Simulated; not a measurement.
**BPdRu3: one candidate of a structure search**

Aim: relax a trial structure of BPdRu3 and see where it ends.

Program: an electronic-structure code. Level of theory: DFT PBE, scalar-relativistic, plane waves, PAW. These are calculated values, not measurements.

## Step 1: The structure to begin with

Symmetry: Pm-3m, No. 221, cubic system. Conventional cell: a = 3.702 Å, b = 3.702 Å, c = 3.702 Å, α = 90.00°, β = 90.00°, γ = 90.00°. B (site symmetry m-3m) has 12 Ru at 2.62 Å as nearest neighbours. Ru (site symmetry 4/mmm) is surrounded by 2 Pd at 1.85 Å and 4 B at 2.62 Å and 8 Ru at 2.62 Å. Around Pd (site symmetry m-3m) lie 6 Ru at 1.85 Å.

As a file:

```cif
data_structure
_symmetry_space_group_name_H-M 'P 1'
_symmetry_Int_Tables_number 1
_cell_length_a 3.7021
_cell_length_b 3.7021
_cell_length_c 3.7021
_cell_angle_alpha 90.000
_cell_angle_beta 90.000
_cell_angle_gamma 90.000
_cell_volume 50.74
loop_
_atom_site_label
_atom_site_type_symbol
_atom_site_fract_x
_atom_site_fract_y
_atom_site_fract_z
_atom_site_occupancy
B1 B 0.50000 0.50000 0.50000 1
Ru1 Ru 0.00000 0.00000 0.50000 1
Ru2 Ru 0.50000 0.00000 0.00000 1
Ru3 Ru 0.00000 0.50000 0.00000 1
Pd1 Pd 0.00000 0.00000 0.00000 1
```

Recipe of the guess: species swapped into a database cell of TiCdO3 (Pm-3m, No. 221), with B on the Ti sites, Pd on the Cd sites and Ru on the O sites. Its size is a rough estimate.

## Step 2: The guess as it stands, on a coarse mesh

File input.yaml:

```yaml
crystal:
  lattice:
    - [3.70206769, 0.0, 0.0]
    - [0.0, 3.70206769, 0.0]
    - [0.0, 0.0, 3.70206769]
  atoms:
    - { symbol: B, position: [0.5, 0.5, 0.5] }
    - { symbol: Ru, position: [0.0, 0.0, 0.5] }
    - { symbol: Ru, position: [0.5, 0.0, 0.0] }
    - { symbol: Ru, position: [0.0, 0.5, 0.0] }
    - { symbol: Pd, position: [0.0, 0.0, 0.0] }
basis:
  ecutwfc: 420
kpoints:
  mp_grid: { grid: [6, 6, 6] }
hamiltonian:
  xc: pbe
scf:
  occupations: { method: gaussian, width: 0.1 }
  lower_state_search: "off"
output:
  forces: true
  stress: true
  eigenvalues: true
```

Run with:

```sh
$ dft run input.yaml --threads 1 --pin off --max-ram 2560MiB --backend cpu --events-out ev --progress --plain --runs-dir out
```

Standard output, cut to the lines that bear on the results:

```text
[...]
SCF converged after 8 iterations
Free energy (F): -24719.638689 eV
[...]
E sigma→0 (E₀):  -24719.619995 eV
Entropy (-TS):   -0.037388 eV (-7.478 meV/atom)
Fermi energy:    28.105416 eV
[...]
--- Forces (eV/Å), atoms counted from 1 ---
  atom   1  B      0.00000000    -0.00000000     0.00000000
  atom   2  Ru     0.00000000     0.00000000     0.00000000
  atom   3  Ru     0.00000000    -0.00000000     0.00000000
  atom   4  Ru     0.00000000     0.00000000     0.00000000
  atom   5  Pd    -0.00000000     0.00000000    -0.00000000
[...]
--- Stress (GPa, compression-positive) ---
      365.895697       0.000000       0.000000
        0.000000     365.895697       0.000000
        0.000000      -0.000000     365.895697
  P = ⅓ Tr σ = 365.8957 GPa (3658.957 kbar)
--- Band table (eV; the first three rows and the last of 20) ---
[...]
```

Run time: 2.6 s. Hardware: 1 thread of Intel Xeon at 2.70GHz, shared host; peak memory 0.36 GiB.

The probe gives pressure 365.9 GPa, largest force 0.00 eV/Å, gap on this mesh none (metal). A guess like this is first relaxed loosely on the coarse mesh.

## Step 3: A loose first relaxation

Edit input.yaml of step 2 so:

```diff
@@ -24 +24,6 @@
   eigenvalues: true
+relax:
+  adjacent_minimum: "off"
+  f_tol: 0.04
+  max_steps: 70
+  cell: { stress_tol: 0.4 }
```

Run with:

```sh
$ dft run input.yaml --threads 1 --pin off --max-ram 2560MiB --backend cpu --events-out ev --progress --plain --runs-dir out
```

Standard output:

```text
Warning: RAYON_NUM_THREADS=1 ignored (pool sized by the plan → 1); use --threads N
Engine: dft, x86_64-unknown-linux-gnu
Pseudopotentials: kind: paw
Pseudopotential: B, paw, valence charge 3, recommended cutoff 420 eV (normal), B.paw
Pseudopotential: Ru, paw, valence charge 16, recommended cutoff 420 eV (normal), Ru.paw
Pseudopotential: Pd, paw, valence charge 18, recommended cutoff 420 eV (normal), Pd.paw
Functional definition: PBE
  parameter kappa = 0.804
  parameter beta = 0.06672455060314922
  exchange = pbe_x(kappa = kappa, mu = beta*pi^2/3)
  correlation = pbe_c(beta = beta)
Crystal: 5 atoms, lattice volume = 50.738 Å³
Basis set: ecut = 420 eV, 1021 PW (Γ), exchange–correlation on 50×50×50 points (8 copies of the dense FFT grid, shifted against one another)
Bands: 42, of which v1, the nominal top of the filled ones, is band 35 counted from 1 (34 counted from 0)
Symmetry: 48 space group operations
Space group: Pm-3m (ITA 221), of the structure as read, at distance tolerance 3.7e-5 Å
k-points: 20 of 216
Non-local potential: B, projectors of the file, l = 0: 2, l = 1: 2, l = 2: 1
Non-local potential: Ru, projectors of the file, l = 0: 3, l = 1: 2, l = 2: 2, l = 3: 1
Non-local potential: Pd, projectors of the file, l = 0: 2, l = 1: 2, l = 2: 2, l = 3: 1
PAW form: soft (Blöchl's): semilocal exchange-correlation on the pseudo side does not see the compensation charge
PAW one-centre angular grid: B, 110 points (default); XC on 64 Gauss nodes
PAW one-centre angular grid: Ru, 590 points (default); XC on 64 Gauss nodes
PAW one-centre angular grid: Pd, 590 points (default); XC on 64 Gauss nodes
Initial density: superposition of atomic densities (neutral atoms: chi_scale 0, normalization atom), corrected by the library's trained network
Initial wavefunctions: pseudopotential atomic-orbital guess
Functional: x = pbe(κ = 0.804, μ = 0.2195149727645171), c = pbe(β = 0.06672455060314922)
SCF iter   1: F=—  HF=-24720.252774 eV  |F-HF|=—  |Δ(HF+E_count)|=         —  Δρ=7.40e-2  dr2=3.75e0  ethr=1.77e-3  ⟨swp⟩=6.1  Hψ=3256  notcnv=0
preconditioner: auto → Kerker (q_TF=auto, 2.872 Å⁻¹)  [metal: Δε(μ)=0.050 eV  Ē_g=8.762 eV  σ=0.100 eV  W_gap=0.27  n_scr=18 (ndim 8)  ℏωp=31.7 eV  f_vac=0.000  D(μ)=3.47/eV (n_scr^D=32)]
SCF iter   2: F=—  HF=-24719.783513 eV  |F-HF|=—  |Δ(HF+E_count)|=   4.69e-1  Δρ=3.06e-2  dr2=7.59e-1  ethr=1.77e-3  ⟨swp⟩=2.0  Hψ=1391  notcnv=0  defer=36
SCF iter   3: F=—  HF=-24719.641211 eV  |F-HF|=—  |Δ(HF+E_count)|=   1.42e-1  Δρ=7.45e-3  dr2=1.36e-2  ethr=1.10e-3  ⟨swp⟩=2.0  Hψ=1186  notcnv=0  defer=37
SCF iter   4: F=—  HF=-24719.638651 eV  |F-HF|=—  |Δ(HF+E_count)|=   2.56e-3  Δρ=7.69e-4  dr2=3.63e-4  ethr=1.97e-5  ⟨swp⟩=2.2  Hψ=1427  notcnv=0  defer=31
SCF iter   5: F=—  HF=-24719.638609 eV  |F-HF|=—  |Δ(HF+E_count)|=   4.20e-5  Δρ=2.80e-4  dr2=2.24e-5  ethr=5.26e-7  ⟨swp⟩=2.0  Hψ=1461  notcnv=0  defer=31
SCF iter   6: F=—  HF=-24719.638690 eV  |F-HF|=—  |Δ(HF+E_count)|=   8.04e-5  Δρ=6.81e-5  dr2=2.58e-6  ethr=3.24e-8  ⟨swp⟩=2.0  Hψ=1469  notcnv=0  defer=31
SCF iter   7: F=—  HF=-24719.638689 eV  |F-HF|=—  |Δ(HF+E_count)|=   3.77e-7  Δρ=2.29e-5  dr2=1.90e-7  ethr=3.74e-9  ⟨swp⟩=2.4  Hψ=1134  notcnv=0  defer=31
SCF iter   8: F=-24719.638689 eV  HF=-24719.638689 eV  |F-HF|=5.88e-9  |Δ(HF+E_count)|=   2.27e-8  Δρ=4.94e-6  dr2=8.92e-9  ethr=1.45e-10  ⟨swp⟩=9.6  Hψ=3105  notcnv=0
SCF 1 converged in 8 iterations: F = -24719.638689 eV  dr2 = 8.92e-9
relax step   1: F+E_penalty+E_count = -24719.63868933 eV  Δ(F+E_penalty+E_count) = +0.000e0 eV  max|allowed force component| = 2.811e-29 eV/Å  Δτ_max = 0.0000 Å  P = +365.896 GPa  Ω = 50.738 Å³  (8 SCF iters, dr2 threshold 1.00e-7 eV, accepted)
Crystal: 5 atoms, lattice volume = 58.526 Å³
Basis set: ecut = 420 eV, 1189 PW (Γ), exchange–correlation on 50×50×50 points (8 copies of the dense FFT grid, shifted against one another)
Initial density: handed on by an earlier stage of this run
Initial wavefunctions: those handed on with the density
iter 1 solved again at ethr=8.29e-4 eV; its pass at ethr=3.10e-3 eV (dr2=5.72e-1 eV) is discarded
SCF iter   1: F=—  HF=-24733.374732 eV  |F-HF|=—  |Δ(HF+E_count)|=         —  Δρ=2.51e-2  dr2=5.75e-1  ethr=8.29e-4  ⟨swp⟩=1.0  Hψ=4303  notcnv=0
preconditioner: auto → Kerker (q_TF=auto, 2.804 Å⁻¹)  [metal: Δε(μ)=0.020 eV  Ē_g=7.707 eV  σ=0.100 eV  W_gap=0.11  n_scr=26 (ndim 8)  ℏωp=29.5 eV  f_vac=0.000  D(μ)=8.28/eV (n_scr^D=122)]
SCF iter   2: F=—  HF=-24733.288569 eV  |F-HF|=—  |Δ(HF+E_count)|=   8.62e-2  Δρ=1.35e-2  dr2=1.76e-1  ethr=8.29e-4  ⟨swp⟩=2.0  Hψ=970  notcnv=0
SCF iter   3: F=—  HF=-24733.249045 eV  |F-HF|=—  |Δ(HF+E_count)|=   3.95e-2  Δρ=2.28e-3  dr2=3.98e-3  ethr=2.55e-4  ⟨swp⟩=2.4  Hψ=1381  notcnv=0  defer=1
SCF iter   4: F=—  HF=-24733.248227 eV  |F-HF|=—  |Δ(HF+E_count)|=   8.18e-4  Δρ=4.87e-4  dr2=1.22e-4  ethr=5.77e-6  ⟨swp⟩=1.8  Hψ=1075  notcnv=0  defer=1
SCF iter   5: F=—  HF=-24733.247981 eV  |F-HF|=—  |Δ(HF+E_count)|=   2.46e-4  Δρ=1.65e-4  dr2=1.59e-5  ethr=1.77e-7  ⟨swp⟩=2.1  Hψ=1412  notcnv=0  defer=1
SCF iter   6: F=—  HF=-24733.247979 eV  |F-HF|=—  |Δ(HF+E_count)|=   2.50e-6  Δρ=5.56e-5  dr2=1.94e-6  ethr=2.30e-8  ⟨swp⟩=2.0  Hψ=1360  notcnv=0  defer=1
SCF iter   7: F=-24733.247979 eV  HF=-24733.247979 eV  |F-HF|=7.81e-9  |Δ(HF+E_count)|=   1.99e-7  Δρ=9.73e-6  dr2=4.00e-8  ethr=7.25e-10  ⟨swp⟩=7.0  Hψ=3379  notcnv=0
SCF 2 converged in 7 iterations: F = -24733.247979 eV  dr2 = 4.00e-8
relax step   2: F+E_penalty+E_count = -24733.24797850 eV  Δ(F+E_penalty+E_count) = -1.361e1 eV  max|allowed force component| = 4.060e-29 eV/Å  Δτ_max = 0.0000 Å  P = +209.968 GPa  Ω = 58.526 Å³  energy of the carried Pulay correction = -2.088e-2 eV  (7 SCF iters, dr2 threshold 5.00e-7 eV, accepted)
Crystal: 5 atoms, lattice volume = 66.873 Å³
Basis set: ecut = 420 eV, 1357 PW (Γ), exchange–correlation on 50×50×50 points (8 copies of the dense FFT grid, shifted against one another)
iter 1 solved again at ethr=8.94e-4 eV; its pass at ethr=3.10e-3 eV (dr2=6.17e-1 eV) is discarded
SCF iter   1: F=—  HF=-24741.602169 eV  |F-HF|=—  |Δ(HF+E_count)|=         —  Δρ=2.19e-2  dr2=6.16e-1  ethr=8.94e-4  ⟨swp⟩=1.0  Hψ=3576  notcnv=0
preconditioner: auto → Kerker (q_TF=auto, 2.743 Å⁻¹)  [metal: Δε(μ)=0.018 eV  Ē_g=6.626 eV  σ=0.100 eV  W_gap=0.10  n_scr=26 (ndim 8)  ℏωp=27.6 eV  f_vac=0.000  D(μ)=11.28/eV (n_scr^D=178)]
SCF iter   2: F=—  HF=-24741.521768 eV  |F-HF|=—  |Δ(HF+E_count)|=   8.04e-2  Δρ=1.14e-2  dr2=1.66e-1  ethr=8.93e-4  ⟨swp⟩=1.7  Hψ=904  notcnv=0
SCF iter   3: F=—  HF=-24741.488960 eV  |F-HF|=—  |Δ(HF+E_count)|=   3.28e-2  Δρ=2.22e-3  dr2=7.12e-3  ethr=2.41e-4  ⟨swp⟩=2.3  Hψ=1408  notcnv=0
SCF iter   4: F=—  HF=-24741.487678 eV  |F-HF|=—  |Δ(HF+E_count)|=   1.28e-3  Δρ=6.87e-4  dr2=2.63e-4  ethr=1.03e-5  ⟨swp⟩=1.6  Hψ=1070  notcnv=0  defer=1
SCF iter   5: F=—  HF=-24741.487141 eV  |F-HF|=—  |Δ(HF+E_count)|=   5.37e-4  Δρ=2.20e-4  dr2=3.91e-5  ethr=3.81e-7  ⟨swp⟩=2.2  Hψ=1475  notcnv=0  defer=1
SCF iter   6: F=—  HF=-24741.487136 eV  |F-HF|=—  |Δ(HF+E_count)|=   4.66e-6  Δρ=5.65e-5  dr2=2.21e-6  ethr=5.67e-8  ⟨swp⟩=2.0  Hψ=1057  notcnv=0  defer=1
SCF iter   7: F=-24741.487136 eV  HF=-24741.487136 eV  |F-HF|=1.56e-9  |Δ(HF+E_count)|=   3.21e-8  Δρ=1.27e-5  dr2=8.22e-8  ethr=7.25e-10  ⟨swp⟩=6.7  Hψ=3327  notcnv=0
SCF 3 converged in 7 iterations: F = -24741.487136 eV  dr2 = 8.22e-8
relax step   3: F+E_penalty+E_count = -24741.48713620 eV  Δ(F+E_penalty+E_count) = -8.239e0 eV  max|allowed force component| = 7.941e-30 eV/Å  Δτ_max = 0.0000 Å  P = +115.584 GPa  Ω = 66.873 Å³  energy of the carried Pulay correction = -4.023e-2 eV  (7 SCF iters, dr2 threshold 5.00e-7 eV, accepted)
[... from here on, the SCF cycles and remarks between the steps are left out ...]
relax step   4: F+E_penalty+E_count = -24746.29567027 eV  Δ(F+E_penalty+E_count) = -4.809e0 eV  max|allowed force component| = 1.189e-29 eV/Å  Δτ_max = 0.0000 Å  P = +51.329 GPa  Ω = 76.445 Å³  energy of the carried Pulay correction = -5.935e-2 eV  (7 SCF iters, dr2 threshold 5.00e-7 eV, accepted)
relax step   5: F+E_penalty+E_count = -24748.05995279 eV  Δ(F+E_penalty+E_count) = -1.764e0 eV  max|allowed force component| = 1.998e-30 eV/Å  Δτ_max = 0.0000 Å  P = +6.053 GPa  Ω = 86.890 Å³  energy of the carried Pulay correction = -7.728e-2 eV  (7 SCF iters, dr2 threshold 5.00e-7 eV, accepted)
relax step   6: F+E_penalty+E_count = -24748.08890097 eV  Δ(F+E_penalty+E_count) = -2.895e-2 eV  max|allowed force component| = 1.474e-29 eV/Å  Δτ_max = 0.0000 Å  P = +0.229 GPa  Ω = 88.506 Å³  energy of the carried Pulay correction = -7.982e-2 eV  (6 SCF iters, dr2 threshold 5.00e-7 eV, accepted)
relax step   7: F+E_penalty+E_count = -24749.30336430 eV  Δ(F+E_penalty+E_count) = -1.214e0 eV  max|allowed force component| = 9.799e-30 eV/Å  Δτ_max = 0.0000 Å  P = +19.263 GPa  Ω = 88.506 Å³  stress off target by 1.93e1 GPa  SCF on the basis re-selected at this cell (its energy is not comparable with the rows above)  (8 SCF iters)
relax step   8: F+E_penalty+E_count = -24749.78048495 eV  Δ(F+E_penalty+E_count) = -4.771e-1 eV  max|allowed force component| = 2.077e-29 eV/Å  Δτ_max = 0.0000 Å  P = +9.029 GPa  Ω = 94.062 Å³  energy of the carried Pulay correction = -3.788e-3 eV  (7 SCF iters, dr2 threshold 5.00e-7 eV, accepted)
relax step   9: F+E_penalty+E_count = -24749.95187632 eV  Δ(F+E_penalty+E_count) = -1.714e-1 eV  max|allowed force component| = 9.256e-30 eV/Å  Δτ_max = 0.0000 Å  P = +1.649 GPa  Ω = 99.573 Å³  energy of the carried Pulay correction = -9.757e-3 eV  (7 SCF iters, dr2 threshold 5.00e-7 eV, accepted)
relax step  10: F+E_penalty+E_count = -24749.95789688 eV  Δ(F+E_penalty+E_count) = -6.021e-3 eV  max|allowed force component| = 6.623e-30 eV/Å  Δτ_max = 0.0000 Å  P = +0.187 GPa  Ω = 100.894 Å³  energy of the carried Pulay correction = -1.123e-2 eV  (6 SCF iters, dr2 threshold 5.00e-7 eV, accepted)
Basis set: ecut = 420 eV, 1935 PW (Γ), exchange–correlation on 64×64×64 points (8 copies of the dense FFT grid, shifted against one another)
iter 1 solved again at ethr=1.65e-7 eV; its pass at ethr=3.10e-3 eV (dr2=1.14e-4 eV) is discarded
SCF iter   1: F=—  HF=-24749.962731 eV  |F-HF|=—  |Δ(HF+E_count)|=         —  Δρ=4.98e-4  dr2=1.26e-5  ethr=1.65e-7  ⟨swp⟩=3.0  Hψ=5251  notcnv=0
preconditioner: auto → Kerker (q_TF=auto, 2.561 Å⁻¹)  [metal: Δε(μ)=0.017 eV  Ē_g=4.042 eV  σ=0.100 eV  W_gap=0.09  n_scr=26 (ndim 8)  ℏωp=22.5 eV  f_vac=0.000  D(μ)=16.36/eV (n_scr^D=256)]
SCF iter   2: F=—  HF=-24749.963773 eV  |F-HF|=—  |Δ(HF+E_count)|=   1.04e-3  Δρ=2.51e-4  dr2=3.01e-6  ethr=1.83e-8  ⟨swp⟩=2.1  Hψ=1009  notcnv=0
SCF iter   3: F=—  HF=-24749.964090 eV  |F-HF|=—  |Δ(HF+E_count)|=   3.16e-4  Δρ=4.25e-5  dr2=1.20e-7  ethr=4.37e-9  ⟨swp⟩=2.0  Hψ=1136  notcnv=0
SCF iter   4: F=—  HF=-24749.964098 eV  |F-HF|=—  |Δ(HF+E_count)|=   7.84e-6  Δρ=3.59e-6  dr2=7.42e-9  ethr=1.73e-10  ⟨swp⟩=2.0  Hψ=1248  notcnv=0
iter 5 did not close the SCF: its close was put off for the readings that it lacked (scf_convergence_deferred on its scf_iter line)
SCF iter   5: F=-24749.964098 eV  HF=-24749.964098 eV  |F-HF|=1.09e-10  |Δ(HF+E_count)|=   9.34e-9  Δρ=7.92e-7  dr2=5.60e-10  ethr=1.08e-11  ⟨swp⟩=2.0  Hψ=1070  notcnv=0
SCF iter   6: F=-24749.964098 eV  HF=-24749.964098 eV  |F-HF|=2.91e-11  |Δ(HF+E_count)|=  1.49e-10  Δρ=2.33e-7  dr2=6.52e-11  ethr=1.00e-12  ⟨swp⟩=2.0  Hψ=2661  notcnv=0
SCF 11 converged in 6 iterations: F = -24749.964098 eV  dr2 = 6.52e-11
relax step  11: F+E_penalty+E_count = -24749.96409751 eV  Δ(F+E_penalty+E_count) = -6.201e-3 eV  max|allowed force component| = 4.000e-30 eV/Å  Δτ_max = 0.0000 Å  P = +0.132 GPa  Ω = 100.894 Å³  stress off target by 1.32e-1 GPa  SCF on the basis re-selected at this cell (its energy is not comparable with the rows above)  (6 SCF iters)
basis re-selected at this cell: Δ(F+E_penalty+E_count) = -6.201e-3 eV, ΔP = -0.055 GPa vs the last step (what re-selecting the basis moved, of the pressure what is left beyond the Pulay correction that the steps carried, after the strain that the cell walked since its last selection, with what the two solves' SCF thresholds leave and, on support functions, any second-order correction that the steps lacked; it is no measure of the basis error at this ecutwfc). The dense FFT grid was sized anew with the basis: this SCF ran on 32×32×32 points, the steps before it on 30×30×30, so part of this shift can come from that change (see relax.cell in the input reference). This SCF's stress stands 1.32e-1 GPa from its target on what of the cell is left free (relax.cell.stress_tol is 4.00e-1 GPa) and its largest allowed force component is 4.00e-30 eV/Å (relax.f_tol is 4.00e-2 eV/Å): within both
SCF converged after 6 iterations
Free energy (F): -24749.964098 eV
Harris-Foulkes:  -24749.964098 eV  (|F-HF|=2.91e-11)
Internal energy: -24749.882349 eV  (E = F + TS)
E sigma→0 (E₀):  -24749.923223 eV
Entropy (-TS):   -0.081749 eV (-16.350 meV/atom)
Fermi energy:    11.455361 eV
--- Per-component energies (eV) ---
  E_band       = -991.287206
  E_kinetic    = 2086.206934
  E_local      = -10143.510410  (includes V_loc(G=0)·N_el)
  E_nonlocal   = 1273.046819
  E_hartree    = 3872.373139
  E_xc         = -758.114111
  E_vxc        = -947.940114  (∫ρ·V_xc dr)
  E_paw        = -14215.069498  (= ΣΔE_a)
  E_vpaw       = -1003.836280  (= ΣTr[D̂ρ^β])
  E_aug_tail   = -0.000361  (compensation charges beyond the density's cutoff)
  E_ewald      = -6864.814861
  E_smearing   = -0.081749  (= −TS)
  E_closure    = -0.000000  (closes the sum)
  Σ components = -24749.964098   (vs F -24749.964098, Δ=0.00e0)
--- Forces (eV/Å), atoms counted from 1 ---
  atom   1  B      0.00000000    -0.00000000    -0.00000000
  atom   2  Ru    -0.00000000     0.00000000     0.00000000
  atom   3  Ru    -0.00000000    -0.00000000     0.00000000
  atom   4  Ru    -0.00000000    -0.00000000     0.00000000
  atom   5  Pd     0.00000000    -0.00000000     0.00000000
  max |Σ_I F_I| component: 8.55e-30 eV/Å
--- Stress (GPa, compression-positive) ---
        0.132497      -0.000000      -0.000000
       -0.000000       0.132497       0.000000
       -0.000000       0.000000       0.132497
  P = ⅓ Tr σ = 0.1325 GPa (1.325 kbar)
--- Band table (eV; the first three rows and the last of 20) ---
  k-point 0: bands = ["-74.9476", "-60.7539", "-60.7459", "-60.7459", "-40.7396", "-40.7396", "-40.7396", "-31.1290", "-31.1290", "-31.1290", "-30.5643", "-30.5643", "-30.5643", "-30.5566", "-30.5566", "-30.5566", "4.6876", "4.6876", "4.7221", "5.3013", "5.3013", "5.3013", "6.5342", "9.5705", "9.5705", "10.9335", "10.9335", "10.9335", "11.6416", "11.6656", "11.6656", "11.6656", "11.7069", "11.7069", "11.7069", "11.7636", "11.7636", "11.7636", "12.0081", "13.2449", "13.2449", "15.8604"]
  k-point 1: bands = ["-74.9475", "-60.7537", "-60.7469", "-60.7459", "-40.7396", "-40.7396", "-40.7291", "-31.1502", "-31.1289", "-31.1289", "-30.5649", "-30.5641", "-30.5641", "-30.5575", "-30.5575", "-30.5568", "4.6922", "4.8024", "5.0276", "5.3112", "5.4285", "5.4285", "6.6299", "9.4352", "9.7078", "10.6711", "10.6711", "10.7976", "10.9080", "10.9798", "10.9798", "11.6658", "11.6789", "11.6789", "11.6995", "11.8851", "12.3967", "12.5062", "12.5062", "12.8973", "13.2219", "15.2599"]
  k-point 2: bands = ["-74.9474", "-60.7529", "-60.7491", "-60.7459", "-40.7394", "-40.7394", "-40.7078", "-31.1926", "-31.1285", "-31.1285", "-30.5660", "-30.5635", "-30.5635", "-30.5592", "-30.5592", "-30.5570", "4.7014", "5.0141", "5.3311", "5.7195", "5.7233", "5.7233", "7.0536", "8.9445", "10.0151", "10.0151", "10.0643", "10.3901", "10.5207", "10.5207", "10.8557", "11.5099", "11.5467", "11.6518", "11.6518", "11.6662", "11.6863", "12.4050", "13.1827", "13.3292", "13.3292", "15.1702"]
  k-point 19: bands = ["-74.9467", "-60.7515", "-60.7515", "-60.7515", "-40.6965", "-40.6965", "-40.6965", "-31.2683", "-31.1863", "-31.1863", "-30.5986", "-30.5986", "-30.5986", "-30.5278", "-30.5278", "-30.5278", "6.3418", "6.6656", "6.6656", "6.6656", "6.9116", "6.9116", "8.0887", "8.0887", "8.0887", "9.9242", "9.9242", "9.9242", "10.1442", "10.1442", "10.1442", "10.2648", "11.2205", "11.3332", "11.3332", "11.3332", "11.3842", "11.3842", "11.7324", "11.7324", "11.7324", "14.6155"]
--- Relaxed structure (9 steps of the walk, 9 accepted, 2 SCFs on fresh bases) ---
  F+E_penalty+E_count = -24749.96409751 eV   max|allowed force component| = 4.000e-30 eV/Å   (the final SCF, on the basis selected at the relaxed cell)
  cell:  # Å, volume = 100.8939 Å³
    - [4.655378761800358, 7.702716689036241e-33, -2.054325274013051e-33]
    - [8.729879326042766e-33, 4.655378761800358, 2.567906592516314e-34]
    - [-5.135813185032627e-34, 2.567906592516314e-34, 4.655378761800358]
  atoms:
    - { symbol: B, position: [0.5, 0.5, 0.5] }
    - { symbol: Ru, position: [-5.012641323917819e-37, -1.354767925634333e-38, 0.5] }
    - { symbol: Ru, position: [0.5, -1.4902447178044958e-37, -2.7095358513039467e-38] }
    - { symbol: Ru, position: [-7.722177174299127e-37, 0.5, -2.709535851254768e-38] }
    - { symbol: Pd, position: [6.502886040801271e-37, -8.128607549754733e-38, 2.4385822653702417e-37] }
```

Run time: 48 s. Hardware: 1 thread of Intel Xeon at 2.70GHz, shared host; peak memory 0.42 GiB.

Relaxation path:

| step | E - E(step 1) (eV/cell) | largest force component (eV/Å) | pressure (GPa) | volume (Å³) |
| --- | --- | --- | --- | --- |
| 1 | 0.0000 | 0.0000 | 365.90 | 50.74 |
| 2 | -13.6093 | 0.0000 | 209.97 | 58.53 |
| 3 | -21.8484 | 0.0000 | 115.58 | 66.87 |
| 4 | -26.6570 | 0.0000 | 51.33 | 76.45 |
| 5 | -28.4213 | 0.0000 | 6.05 | 86.89 |
| 6 | -28.4502 | 0.0000 | 0.23 | 88.51 |
| 7 | -29.6647 | 0.0000 | 19.26 | 88.51 |
| 8 | -30.1418 | 0.0000 | 9.03 | 94.06 |
| 9 | -30.3132 | 0.0000 | 1.65 | 99.57 |
| 10 | -30.3192 | 0.0000 | 0.19 | 100.89 |
| 11 | -30.3254 | 0.0000 | 0.13 | 100.89 |

Step 1 is the start. Steps 7, 11 each repeat the geometry before them on a plane-wave basis chosen anew, so the energy can jump there without any move.

|  | before | after | change |
| --- | --- | --- | --- |
| a (Å) | 3.702 | 4.655 | +25.8 % |
| b (Å) | 3.702 | 4.655 | +25.8 % |
| c (Å) | 3.702 | 4.655 | +25.8 % |
| volume (Å³/atom) | 10.15 | 20.18 | +98.9 % |
| shortest distance (Å) | 1.851 | 2.328 | +25.8 % |
| space group (0.01 Å) | Pm-3m | Pm-3m | same |

The run keeps the 48 symmetry operations of the start, so it could not have lowered the symmetry.

(Continued in part 2 of 2.)
